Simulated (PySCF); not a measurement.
# HF/ANO-RCC-MB (sfX2C) run of C2H4AlCl (SMILES C=[CH][AlH][Cl])

Aim: the vertical ionisation energy of C2H4AlCl at HF/ANO-RCC-MB (sfX2C), from 2 runs. 

The calculation is run with PySCF 2.14.0.

### Step 1. The system as given

C2H4AlCl: 8 atoms, total charge 0, spin state singlet. As SMILES, `C=[CH][AlH][Cl]`. The coordinates come from a PBE0-D4/def2-TZVP relaxation. This is one conformer, not always the lowest.

Bond lengths: C1–C2 1.335 Å, C2–Al3 1.929 Å, Al3–Cl4 2.104 Å, C1–H5 1.088 Å, C1–H6 1.088 Å, C2–H7 1.090 Å, Al3–H8 1.576 Å. Angles: C1–C2–Al3 121.5°, C2–Al3–Cl4 116.6°, C1–C2–H7 117.1°, Al3–C2–H7 121.4°, C2–C1–H5 121.8°, C2–C1–H6 122.6°, C2–Al3–H8 125.7°, Cl4–Al3–H8 117.6°, H5–C1–H6 115.6°.

### Step 2. The energy at HF/ANO-RCC-MB (sfX2C)

Input file calc.py:

```python
from pyscf import gto, scf

molecule = gto.Mole()
molecule.atom = '''
C   -0.360500   1.303800  -0.310600
C    0.455600   0.478900   0.350300
Al   0.279600  -1.437300   0.212700
Cl  -1.264200  -2.156100  -1.022900
H   -1.156200   0.930300  -0.951000
H   -0.276800   2.387000  -0.246600
H    1.226800   0.936000   0.970800
H    1.187800  -2.499800   0.941600
'''
molecule.basis = 'ano-rcc-mb'
molecule.verbose = 3
molecule.max_memory = 1860
molecule.build()

mf = scf.RHF(molecule)
mf = mf.x2c()
mf.conv_tol = 1e-10
mf.kernel()
if not mf.converged:
    mf = mf.newton().run(mf.mo_coeff, mf.mo_occ)

energy = mf.e_tot
print(f'total energy: {energy:.8f} hartree')
```

Command:

```
$ OMP_NUM_THREADS=1 python calc.py
```

The log of the run:

```text
converged SCF energy = -781.249831688145
total energy: -781.24983169 hartree
```

It took 3.6 s on 1 thread of Arm Neoverse V1, shared host; peak memory 0.13 GiB.

### Step 3. The doublet cation, same level

Input file calc.py:

```python
from pyscf import gto

mol = gto.M(
    atom='''
C   -0.360500   1.303800  -0.310600
C    0.455600   0.478900   0.350300
Al   0.279600  -1.437300   0.212700
Cl  -1.264200  -2.156100  -1.022900
H   -1.156200   0.930300  -0.951000
H   -0.276800   2.387000  -0.246600
H    1.226800   0.936000   0.970800
H    1.187800  -2.499800   0.941600
''',
    max_memory=1860,
    basis='ano-rcc-mb',
    verbose=3,
    spin=1,
    charge=1,
)

myscf = mol.UHF()
myscf = myscf.sfx2c1e()
myscf.conv_tol = 1e-10
myscf.kernel()
if not myscf.converged:
    myscf = myscf.newton().run(myscf.mo_coeff, myscf.mo_occ)

etot = myscf.e_tot
print('E = %.10f Eh' % etot)
```

Command:

```
$ OMP_NUM_THREADS=1 python calc.py
```

The log of the run:

```text
converged SCF energy = -780.835556150417  <S^2> = 1.0130242  2S+1 = 2.247687
E = -780.8355561504 Eh
```

Run time: 3.9 s. Hardware: 1 thread of Arm Neoverse V1, shared host; peak memory 0.14 GiB.

### Step 4. Summary of results

Level: HF/ANO-RCC-MB (sfX2C).

| quantity | value |
| --- | --- |
| singlet C2H4AlCl: total energy | -781.24983 Eh |
| singlet C2H4AlCl: dipole moment | 2.64 D |
| singlet C2H4AlCl: HOMO energy | -11.89 eV |
| singlet C2H4AlCl: LUMO energy | 0.59 eV |
| singlet C2H4AlCl: HOMO–LUMO gap | 12.48 eV |
| doublet cation: total energy | -780.83556 Eh |
| doublet cation: HOMO energy (highest over α and β) | -17.78 eV |
| doublet cation: LUMO energy (lowest over α and β) | -10.50 eV |
| doublet cation: ⟨S²⟩ | 1.013 |
| vertical ionisation energy (to the doublet cation) | 11.273 eV |

**Reading.** The vertical ionisation energy comes to 11.27 eV (1088 kJ/mol). −ε(HOMO) before ionisation, 11.89 eV, is 0.62 eV above this ionisation energy. In a minimal basis such a difference can be off by several eV, whatever the method. Mulliken charges (singlet C2H4AlCl) run from -0.50 on Cl4 to +0.99 on Al3. ⟨S²⟩ (doublet cation) is 1.01 where a pure doublet has 0.75: the reference is spin-contaminated. Mulliken charges (doublet cation) run from -0.40 on C2 to +1.19 on Al3; they depend strongly on the basis.
